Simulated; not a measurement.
**Na3H: a trial structure relaxed**

Aim: relax Na3H from this start, anti-BiF3 (D0_3) type (Fm-3m, No. 225), and see where it ends.

Method: DFT PBE, scalar-relativistic, plane waves, PAW.

## Step 1: The system as given

The structure is cubic, space group Fm-3m (No. 225). The conventional cell has a = 6.780 Å, b = 6.780 Å, c = 6.780 Å, α = 90.00°, β = 90.00°, γ = 90.00°. Around Na (site symmetry m-3m) lie 8 Na at 2.94 Å. Around Na (site symmetry -43m) lie 4 Na at 2.94 Å and 4 H at 2.94 Å. H (site symmetry m-3m) is surrounded by 8 Na at 2.94 Å.

Structure file:

```xyz
4
Lattice="0.0000 3.3902 3.3902 3.3902 0.0000 3.3902 3.3902 3.3902 0.0000" Properties=species:S:1:pos:R:3 pbc="T T T"
Na    3.3902    3.3902    3.3902
Na    1.6951    1.6951    1.6951
Na    5.0852    5.0852    5.0852
H     0.0000    0.0000    0.0000
```

This is candidate A: anti-BiF3 (D0_3) type (Fm-3m, No. 225).

## Step 2: Probe: one point at the start (candidate A)

The input, input.yaml:

```yaml
crystal:
  lattice:
    - [0.0, 3.3901509566, 3.3901509566]
    - [3.3901509566, 0.0, 3.3901509566]
    - [3.3901509566, 3.3901509566, 0.0]
  atoms:
    - { symbol: Na, position: [0.5, 0.5, 0.5] }
    - { symbol: Na, position: [0.25, 0.25, 0.25] }
    - { symbol: Na, position: [0.75, 0.75, 0.75] }
    - { symbol: H, position: [0.0, 0.0, 0.0] }
basis:
  ecutwfc: 420
kpoints:
  mp_grid: { grid: [6, 6, 6] }
hamiltonian:
  xc: pbe
scf:
  occupations: { method: gaussian, width: 0.1 }
  lower_state_search: "off"
output:
  forces: true
  stress: true
  eigenvalues: true
```

On the command line:

```sh
> dft run input.yaml --threads 1 --pin off --max-ram 2560MiB --backend cpu --events-out ev --progress --plain --runs-dir out
```

Log, cut to the lines that bear on the results:

```text
Warning: RAYON_NUM_THREADS=1 ignored (pool sized by the plan → 1); use --threads N
[...]
Pseudopotentials: kind: paw
Pseudopotential: Na, paw, valence charge 9, recommended cutoff 420 eV (normal), Na.paw
Pseudopotential: H, paw, valence charge 1, recommended cutoff 420 eV (normal), H.paw
Functional definition: PBE
[...]
Crystal: 4 atoms, lattice volume = 77.927 Å³
Basis set: ecut = 420 eV, 1471 PW (Γ), exchange–correlation on 72×72×72 points (8 copies of the dense FFT grid, shifted against one another)
Bands: 18, of which v1, the nominal top of the filled ones, is band 14 counted from 1 (13 counted from 0)
Symmetry: 48 space group operations
Space group: Fm-3m (ITA 225), of the structure as read, at distance tolerance 4.3e-5 Å
[...]
Entropy (-TS):   -0.006359 eV (-1.590 meV/atom)
Fermi energy:    3.772688 eV
[...]
--- Forces (eV/Å), atoms counted from 1 ---
  atom   1  Na     0.00000000     0.00000000     0.00000000
  atom   2  Na     0.00000000     0.00000000     0.00000000
  atom   3  Na    -0.00000000     0.00000000     0.00000000
  atom   4  H     -0.00000000     0.00000000     0.00000000
[...]
--- Stress (GPa, compression-positive) ---
        5.217236       0.000000       0.000000
        0.000000       5.217236      -0.000000
        0.000000       0.000000       5.217236
  P = ⅓ Tr σ = 5.2172 GPa (52.172 kbar)
--- Band table (eV; the first three rows and the last of 16) ---
  k-point 0: bands = ["-49.6907", "-49.4430", "-49.4373", "-21.6400", "-21.6400", "-21.6400", "-21.3898", "-21.3898", "-21.3898", "-21.3353", "-21.3353", "-21.3353", "-1.3751", "4.9457", "8.2040", "8.2040", "8.2040", "8.5282"]
[...]
```

It took 2.1 s on 1 thread of Arm Neoverse N1, shared host; peak memory 0.29 GiB.

The probe gives pressure 5.2 GPa, largest force 0.00 eV/Å, gap on this mesh none (metal). Stress or forces are large, so a loose relaxation on a coarse mesh comes first.

## Step 3: A loose first relaxation (candidate A)

input.yaml: that of step 2 with these lines changed.

```diff
@@ -13,3 +13,3 @@
 kpoints:
-  mp_grid: { grid: [6, 6, 6] }
+  mp_grid: { grid: [4, 4, 4] }
 hamiltonian:
@@ -23 +23,6 @@
   eigenvalues: true
+relax:
+  adjacent_minimum: "off"
+  f_tol: 0.04
+  max_steps: 70
+  cell: { stress_tol: 0.4 }
```

On the command line:

```sh
> dft run input.yaml --threads 1 --pin off --max-ram 2560MiB --backend cpu --events-out ev --progress --plain --runs-dir out
```

Log:

```text
Warning: RAYON_NUM_THREADS=1 ignored (pool sized by the plan → 1); use --threads N
Engine: dft, aarch64-unknown-linux-gnu
[... 4 set-up lines as earlier in the session ...]
  parameter kappa = 0.804
  parameter beta = 0.06672455060314922
  exchange = pbe_x(kappa = kappa, mu = beta*pi^2/3)
  correlation = pbe_c(beta = beta)
Crystal: 4 atoms, lattice volume = 77.927 Å³
Basis set: ecut = 420 eV, 1471 PW (Γ), exchange–correlation on 72×72×72 points (8 copies of the dense FFT grid, shifted against one another)
Bands: 18, of which v1, the nominal top of the filled ones, is band 14 counted from 1 (13 counted from 0)
[... 2 set-up lines as earlier in the session ...]
k-points: 8 of 64
Non-local potential: Na, projectors of the file, l = 0: 3, l = 1: 2, l = 2: 1
Non-local potential: H, projectors of the file, l = 0: 2, l = 1: 1
PAW form: soft (Blöchl's): semilocal exchange-correlation on the pseudo side does not see the compensation charge
PAW one-centre angular grid: Na, 110 points (default); XC on 64 Gauss nodes
PAW one-centre angular grid: H, 110 points (default); XC on 64 Gauss nodes
Initial density: superposition of atomic densities (neutral atoms: chi_scale 0, normalization atom), corrected by the library's trained network
Initial wavefunctions: pseudopotential atomic-orbital guess
Functional: x = pbe(κ = 0.804, μ = 0.2195149727645171), c = pbe(β = 0.06672455060314922)
SCF iter   1: F=—  HF=-4473.254614 eV  |F-HF|=—  |Δ(HF+E_count)|=         —  Δρ=3.84e-3  dr2=2.88e-2  ethr=1.77e-3  ⟨swp⟩=4.4  Hψ=602  notcnv=0
preconditioner: auto → none  [insulator: Δε(μ)=0.220 eV  Ē_g=5.086 eV  σ=0.100 eV  W_gap=0.74  n_scr=14 (ndim 8)  ℏωp=8.4 eV  f_vac=0.000  D(μ)=2.89/eV (n_scr^D=14)  ε∞_Penn≈3.7]
SCF iter   2: F=—  HF=-4473.245981 eV  |F-HF|=—  |Δ(HF+E_count)|=   8.63e-3  Δρ=1.12e-3  dr2=2.12e-3  ethr=1.03e-4  ⟨swp⟩=1.5  Hψ=218  notcnv=0
SCF iter   3: F=—  HF=-4473.245964 eV  |F-HF|=—  |Δ(HF+E_count)|=   1.74e-5  Δρ=4.63e-4  dr2=2.14e-4  ethr=7.59e-6  ⟨swp⟩=2.0  Hψ=159  notcnv=0
SCF iter   4: F=—  HF=-4473.246010 eV  |F-HF|=—  |Δ(HF+E_count)|=   4.64e-5  Δρ=1.78e-4  dr2=1.83e-5  ethr=7.65e-7  ⟨swp⟩=2.1  Hψ=178  notcnv=0
SCF iter   5: F=—  HF=-4473.246014 eV  |F-HF|=—  |Δ(HF+E_count)|=   4.26e-6  Δρ=2.52e-5  dr2=2.30e-7  ethr=6.53e-8  ⟨swp⟩=2.0  Hψ=255  notcnv=0
SCF iter   6: F=-4473.246015 eV  HF=-4473.246015 eV  |F-HF|=9.06e-9  |Δ(HF+E_count)|=   6.11e-7  Δρ=6.57e-6  dr2=1.77e-8  ethr=3.57e-10  ⟨swp⟩=5.2  Hψ=565  notcnv=0
SCF 1 converged in 6 iterations: F = -4473.246015 eV  dr2 = 1.77e-8
relax step   1: F+E_penalty+E_count = -4473.24601502 eV  Δ(F+E_penalty+E_count) = +0.000e0 eV  max|allowed force component| = 6.939e-18 eV/Å  Δτ_max = 0.0000 Å  P = +5.343 GPa  Ω = 77.927 Å³  (6 SCF iters, dr2 threshold 1.00e-7 eV, accepted)
Crystal: 4 atoms, lattice volume = 89.445 Å³
Basis set: ecut = 420 eV, 1807 PW (Γ), exchange–correlation on 72×72×72 points (8 copies of the dense FFT grid, shifted against one another)
Initial density: handed on by an earlier stage of this run
Initial wavefunctions: those handed on with the density
iter 1 solved again at ethr=3.84e-5 eV; its pass at ethr=3.10e-3 eV (dr2=1.07e-2 eV) is discarded
SCF iter   1: F=—  HF=-4473.514652 eV  |F-HF|=—  |Δ(HF+E_count)|=         —  Δρ=2.55e-3  dr2=1.09e-2  ethr=3.84e-5  ⟨swp⟩=1.0  Hψ=782  notcnv=0
preconditioner: auto → none  [insulator: Δε(μ)=0.135 eV  Ē_g=4.651 eV  σ=0.100 eV  W_gap=0.59  n_scr=14 (ndim 8)  ℏωp=7.9 eV  f_vac=0.000  D(μ)=3.12/eV (n_scr^D=26)  ε∞_Penn≈3.9]
SCF iter   2: F=—  HF=-4473.511379 eV  |F-HF|=—  |Δ(HF+E_count)|=   3.27e-3  Δρ=6.35e-4  dr2=4.23e-4  ethr=3.84e-5  ⟨swp⟩=2.0  Hψ=166  notcnv=0
SCF iter   3: F=—  HF=-4473.511390 eV  |F-HF|=—  |Δ(HF+E_count)|=   1.01e-5  Δρ=2.53e-4  dr2=6.18e-5  ethr=1.51e-6  ⟨swp⟩=1.9  Hψ=155  notcnv=0
SCF iter   4: F=—  HF=-4473.511424 eV  |F-HF|=—  |Δ(HF+E_count)|=   3.47e-5  Δρ=7.98e-5  dr2=2.44e-6  ethr=2.21e-7  ⟨swp⟩=2.1  Hψ=174  notcnv=0
iter 5 did not close the SCF: its close was put off for the readings that it lacked (scf_convergence_deferred on its scf_iter line)
SCF iter   5: F=-4473.511424 eV  HF=-4473.511424 eV  |F-HF|=1.23e-8  |Δ(HF+E_count)|=   7.47e-7  Δρ=6.31e-6  dr2=2.08e-8  ethr=8.73e-9  ⟨swp⟩=2.0  Hψ=256  notcnv=0
SCF iter   6: F=-4473.511424 eV  HF=-4473.511424 eV  |F-HF|=1.02e-9  |Δ(HF+E_count)|=   1.79e-8  Δρ=1.50e-6  dr2=1.63e-9  ethr=7.43e-11  ⟨swp⟩=1.0  Hψ=433  notcnv=0
SCF 2 converged in 6 iterations: F = -4473.511424 eV  dr2 = 1.63e-9
relax step   2: F+E_penalty+E_count = -4473.51142357 eV  Δ(F+E_penalty+E_count) = -2.654e-1 eV  max|allowed force component| = 1.850e-17 eV/Å  Δτ_max = 0.0000 Å  P = +2.354 GPa  Ω = 89.445 Å³  energy of the carried Pulay correction = -1.578e-3 eV  (6 SCF iters, dr2 threshold 4.00e-7 eV, accepted)
Crystal: 4 atoms, lattice volume = 101.180 Å³
Basis set: ecut = 420 eV, 1989 PW (Γ), exchange–correlation on 72×72×72 points (8 copies of the dense FFT grid, shifted against one another)
iter 1 solved again at ethr=1.75e-5 eV; its pass at ethr=3.10e-3 eV (dr2=4.91e-3 eV) is discarded
SCF iter   1: F=—  HF=-4473.609985 eV  |F-HF|=—  |Δ(HF+E_count)|=         —  Δρ=1.62e-3  dr2=5.04e-3  ethr=1.75e-5  ⟨swp⟩=1.0  Hψ=768  notcnv=0
preconditioner: auto → Kerker (q_TF=auto, 2.202 Å⁻¹)  [metal: Δε(μ)=0.071 eV  Ē_g=4.285 eV  σ=0.100 eV  W_gap=0.36  n_scr=14 (ndim 8)  ℏωp=7.4 eV  f_vac=0.000  D(μ)=3.44/eV (n_scr^D=26)]
SCF iter   2: F=—  HF=-4473.608947 eV  |F-HF|=—  |Δ(HF+E_count)|=   1.04e-3  Δρ=6.16e-4  dr2=9.52e-4  ethr=1.75e-5  ⟨swp⟩=1.4  Hψ=147  notcnv=0
SCF iter   3: F=—  HF=-4473.608728 eV  |F-HF|=—  |Δ(HF+E_count)|=   2.19e-4  Δρ=3.66e-4  dr2=2.61e-4  ethr=3.40e-6  ⟨swp⟩=1.0  Hψ=144  notcnv=0
SCF iter   4: F=—  HF=-4473.608665 eV  |F-HF|=—  |Δ(HF+E_count)|=   6.33e-5  Δρ=7.99e-5  dr2=6.09e-6  ethr=9.32e-7  ⟨swp⟩=2.8  Hψ=213  notcnv=0
SCF iter   5: F=—  HF=-4473.608667 eV  |F-HF|=—  |Δ(HF+E_count)|=   1.96e-6  Δρ=3.06e-5  dr2=1.03e-6  ethr=2.17e-8  ⟨swp⟩=2.1  Hψ=234  notcnv=0
SCF iter   6: F=-4473.608667 eV  HF=-4473.608667 eV  |F-HF|=1.87e-8  |Δ(HF+E_count)|=   3.82e-8  Δρ=8.75e-6  dr2=1.67e-7  ethr=1.43e-9  ⟨swp⟩=4.9  Hψ=573  notcnv=0
SCF 3 converged in 6 iterations: F = -4473.608667 eV  dr2 = 1.67e-7
relax step   3: F+E_penalty+E_count = -4473.60866687 eV  Δ(F+E_penalty+E_count) = -9.724e-2 eV  max|allowed force component| = 5.089e-17 eV/Å  Δτ_max = 0.0000 Å  P = +0.462 GPa  Ω = 101.180 Å³  energy of the carried Pulay correction = -2.980e-3 eV  (6 SCF iters, dr2 threshold 4.00e-7 eV, accepted)
Crystal: 4 atoms, lattice volume = 104.522 Å³
Basis set: ecut = 420 eV, 2085 PW (Γ), exchange–correlation on 72×72×72 points (8 copies of the dense FFT grid, shifted against one another)
iter 1 solved again at ethr=8.26e-7 eV; its pass at ethr=3.10e-3 eV (dr2=2.31e-4 eV) is discarded
SCF iter   1: F=—  HF=-4473.613393 eV  |F-HF|=—  |Δ(HF+E_count)|=         —  Δρ=3.48e-4  dr2=2.32e-4  ethr=8.26e-7  ⟨swp⟩=2.0  Hψ=814  notcnv=0
preconditioner: auto → Kerker (q_TF=auto, 2.191 Å⁻¹)  [metal: Δε(μ)=0.105 eV  Ē_g=4.256 eV  σ=0.100 eV  W_gap=0.44  n_scr=14 (ndim 8)  ℏωp=7.3 eV  f_vac=0.000  D(μ)=3.54/eV (n_scr^D=26)]
SCF iter   2: F=—  HF=-4473.613358 eV  |F-HF|=—  |Δ(HF+E_count)|=   3.46e-5  Δρ=1.42e-4  dr2=4.52e-5  ethr=8.26e-7  ⟨swp⟩=1.5  Hψ=148  notcnv=0
SCF iter   3: F=—  HF=-4473.613348 eV  |F-HF|=—  |Δ(HF+E_count)|=   9.71e-6  Δρ=7.75e-5  dr2=1.28e-5  ethr=1.61e-7  ⟨swp⟩=1.0  Hψ=144  notcnv=0
SCF iter   4: F=-4473.613345 eV  HF=-4473.613345 eV  |F-HF|=9.62e-8  |Δ(HF+E_count)|=   3.57e-6  Δρ=1.79e-5  dr2=3.57e-7  ethr=1.43e-9  ⟨swp⟩=2.9  Hψ=528  notcnv=0
SCF 4 converged in 4 iterations: F = -4473.613345 eV  dr2 = 3.57e-7
relax step   4: F+E_penalty+E_count = -4473.61334471 eV  Δ(F+E_penalty+E_count) = -4.678e-3 eV  max|allowed force component| = 3.585e-17 eV/Å  Δτ_max = 0.0000 Å  P = +0.027 GPa  Ω = 104.522 Å³  energy of the carried Pulay correction = -3.346e-3 eV  (4 SCF iters, dr2 threshold 4.00e-7 eV, accepted)
Initial wavefunctions: pseudopotential atomic-orbital guess (no wavefunctions were taken with the density)
iter 1 solved again at ethr=1.44e-6 eV; its pass at ethr=3.10e-3 eV (dr2=4.04e-4 eV) is discarded
SCF iter   1: F=—  HF=-4473.615140 eV  |F-HF|=—  |Δ(HF+E_count)|=         —  Δρ=1.04e-3  dr2=1.80e-4  ethr=1.44e-6  ⟨swp⟩=2.0  Hψ=926  notcnv=0
preconditioner: auto → Kerker (q_TF=auto, 2.191 Å⁻¹)  [metal: Δε(μ)=0.114 eV  Ē_g=4.262 eV  σ=0.100 eV  W_gap=0.47  n_scr=14 (ndim 8)  ℏωp=7.3 eV  f_vac=0.000  D(μ)=3.54/eV (n_scr^D=26)]
SCF iter   2: F=—  HF=-4473.627151 eV  |F-HF|=—  |Δ(HF+E_count)|=   1.20e-2  Δρ=4.80e-4  dr2=1.89e-5  ethr=6.42e-7  ⟨swp⟩=2.1  Hψ=225  notcnv=0
SCF iter   3: F=—  HF=-4473.629522 eV  |F-HF|=—  |Δ(HF+E_count)|=   2.37e-3  Δρ=2.30e-4  dr2=4.43e-6  ethr=6.76e-8  ⟨swp⟩=2.0  Hψ=233  notcnv=0
SCF iter   4: F=—  HF=-4473.630114 eV  |F-HF|=—  |Δ(HF+E_count)|=   5.91e-4  Δρ=2.67e-5  dr2=2.06e-7  ethr=1.58e-8  ⟨swp⟩=2.0  Hψ=233  notcnv=0
SCF iter   5: F=—  HF=-4473.630119 eV  |F-HF|=—  |Δ(HF+E_count)|=   5.34e-6  Δρ=4.69e-6  dr2=2.24e-8  ethr=7.34e-10  ⟨swp⟩=3.0  Hψ=257  notcnv=0
SCF iter   6: F=—  HF=-4473.630119 eV  |F-HF|=—  |Δ(HF+E_count)|=   1.53e-7  Δρ=2.89e-6  dr2=1.07e-8  ethr=9.14e-12  ⟨swp⟩=4.2  Hψ=421  notcnv=0
SCF iter   7: F=-4473.630119 eV  HF=-4473.630119 eV  |F-HF|=1.33e-10  |Δ(HF+E_count)|=   2.86e-9  Δρ=4.52e-7  dr2=3.45e-10  ethr=9.14e-12  ⟨swp⟩=2.6  Hψ=445  notcnv=0
SCF 5 converged in 7 iterations: F = -4473.630119 eV  dr2 = 3.45e-10
relax step   5: F+E_penalty+E_count = -4473.63011922 eV  Δ(F+E_penalty+E_count) = -1.677e-2 eV  max|allowed force component| = 3.469e-17 eV/Å  Δτ_max = 0.0000 Å  P = +0.322 GPa  Ω = 104.522 Å³  stress off target by 3.22e-1 GPa  SCF on the basis re-selected at this cell (its energy is not comparable with the rows above)  (7 SCF iters)
basis re-selected at this cell: Δ(F+E_penalty+E_count) = -1.677e-2 eV, ΔP = +0.295 GPa vs the last step (what re-selecting the basis moved, of the pressure what is left beyond the Pulay correction that the steps carried, after the strain that the cell walked since its last selection, with what the two solves' SCF thresholds leave and, on support functions, any second-order correction that the steps lacked; it is no measure of the basis error at this ecutwfc). This SCF's stress stands 3.22e-1 GPa from its target on what of the cell is left free (relax.cell.stress_tol is 4.00e-1 GPa) and its largest allowed force component is 3.47e-17 eV/Å (relax.f_tol is 4.00e-2 eV/Å): within both
SCF converged after 7 iterations
Free energy (F): -4473.630119 eV
Harris-Foulkes:  -4473.630119 eV  (|F-HF|=1.33e-10)
Internal energy: -4473.612409 eV  (E = F + TS)
E sigma→0 (E₀):  -4473.621264 eV
Entropy (-TS):   -0.017710 eV (-4.428 meV/atom)
Fermi energy:    2.006855 eV
--- Per-component energies (eV) ---
  E_band       = -722.227298
  E_kinetic    = 372.704911
  E_local      = -4308.509422  (includes V_loc(G=0)·N_el)
  E_nonlocal   = 346.746846
  E_hartree    = 1573.041305
  E_xc         = -123.681359
  E_vxc        = -158.968578  (∫ρ·V_xc dr)
  E_paw        = -789.905510  (= ΣΔE_a)
  E_vpaw       = -120.282660  (= ΣTr[D̂ρ^β])
  E_aug_tail   = -0.001028  (compensation charges beyond the density's cutoff)
  E_ewald      = -1544.008151
  E_smearing   = -0.017710  (= −TS)
  E_closure    = -0.000000  (closes the sum)
  Σ components = -4473.630119   (vs F -4473.630119, Δ=0.00e0)
--- Forces (eV/Å), atoms counted from 1 ---
  atom   1  Na     0.00000000    -0.00000000    -0.00000000
  atom   2  Na     0.00000000     0.00000000     0.00000000
  atom   3  Na    -0.00000000    -0.00000000    -0.00000000
  atom   4  H      0.00000000     0.00000000     0.00000000
  max |Σ_I F_I| component: 1.85e-17 eV/Å
--- Stress (GPa, compression-positive) ---
        0.321679      -0.000000       0.000000
       -0.000000       0.321679       0.000000
        0.000000       0.000000       0.321679
  P = ⅓ Tr σ = 0.3217 GPa (3.217 kbar)
--- Band table (eV; the first three rows and the last of 8) ---
  k-point 0: bands = ["-51.2142", "-51.2119", "-51.1470", "-23.1400", "-23.1400", "-23.1400", "-23.1377", "-23.1377", "-23.1377", "-23.0651", "-23.0651", "-23.0651", "-2.1015", "2.7036", "6.0169", "6.0169", "6.0169", "6.0750"]
  k-point 1: bands = ["-51.2138", "-51.2121", "-51.1472", "-23.1473", "-23.1454", "-23.1454", "-23.1340", "-23.1340", "-23.1287", "-23.0677", "-23.0636", "-23.0636", "-1.6538", "1.9009", "4.0489", "5.2888", "5.2888", "6.5145"]
  k-point 2: bands = ["-51.2129", "-51.2128", "-51.1474", "-23.1484", "-23.1484", "-23.1432", "-23.1333", "-23.1327", "-23.1327", "-23.0682", "-23.0620", "-23.0620", "-0.8119", "0.5741", "3.5810", "5.3232", "5.3232", "5.5912"]
  k-point 7: bands = ["-51.2128", "-51.2128", "-51.1475", "-23.1614", "-23.1444", "-23.1444", "-23.1432", "-23.1229", "-23.1228", "-23.0665", "-23.0665", "-23.0595", "-0.3774", "1.8274", "2.0106", "2.0106", "5.0847", "7.1442"]
--- Relaxed structure (4 steps of the walk, 4 accepted, 1 SCFs on fresh bases) ---
  F+E_penalty+E_count = -4473.63011922 eV   max|allowed force component| = 3.469e-17 eV/Å   (the final SCF, on the basis selected at the relaxed cell)
  cell:  # Å, volume = 104.5222 Å³
    - [-1.305689083429495e-34, 3.7387475220017143, 3.7387475220017152]
    - [3.7387475220017143, -2.6591472796673866e-34, 3.7387475220017152]
    - [3.7387475220017143, 3.7387475220017143, 4.1399897767276665e-34]
  atoms:
    - { symbol: Na, position: [0.49999999999999994, 0.49999999999999994, 0.5] }
    - { symbol: Na, position: [0.24999999999999997, 0.24999999999999997, 0.25] }
    - { symbol: Na, position: [0.7499999999999999, 0.7499999999999999, 0.7500000000000003] }
    - { symbol: H, position: [-2.467831088346397e-34, 3.410958599530517e-34, 7.314053711605212e-35] }
```

Run time: 7.5 s. Hardware: 1 thread of Arm Neoverse N1, shared host; peak memory 0.3 GiB.

The steps of the relaxation:

| step | energy from step 1 (eV/cell) | largest force component (eV/Å) | pressure (GPa) | volume (Å³) |
| --- | --- | --- | --- | --- |
| 1 | 0.0000 | 0.0000 | 5.34 | 77.93 |
| 2 | -0.2654 | 0.0000 | 2.35 | 89.45 |
| 3 | -0.3627 | 0.0000 | 0.46 | 101.18 |
| 4 | -0.3673 | 0.0000 | 0.03 | 104.52 |
| 5 | -0.3841 | 0.0000 | 0.32 | 104.52 |

Step 1 is the start. Step 5 repeats the geometry before it on a plane-wave basis chosen anew for that cell, so its energy need not be comparable with the rows above.

Lengths and angles in the start's conventional setting:

|  | before | after | change |
| --- | --- | --- | --- |
| a (Å) | 6.780 | 7.477 | +10.3 % |
| b (Å) | 6.780 | 7.477 | +10.3 % |
| c (Å) | 6.780 | 7.477 | +10.3 % |
| volume (Å³/atom) | 19.48 | 26.13 | +34.1 % |
| shortest distance (Å) | 2.936 | 3.238 | +10.3 % |
| space group (0.01 Å) | Fm-3m | Fm-3m | same |

The run keeps the 48 symmetry operations of the start, so it could not have lowered the symmetry.

[end of part 1 of 3]
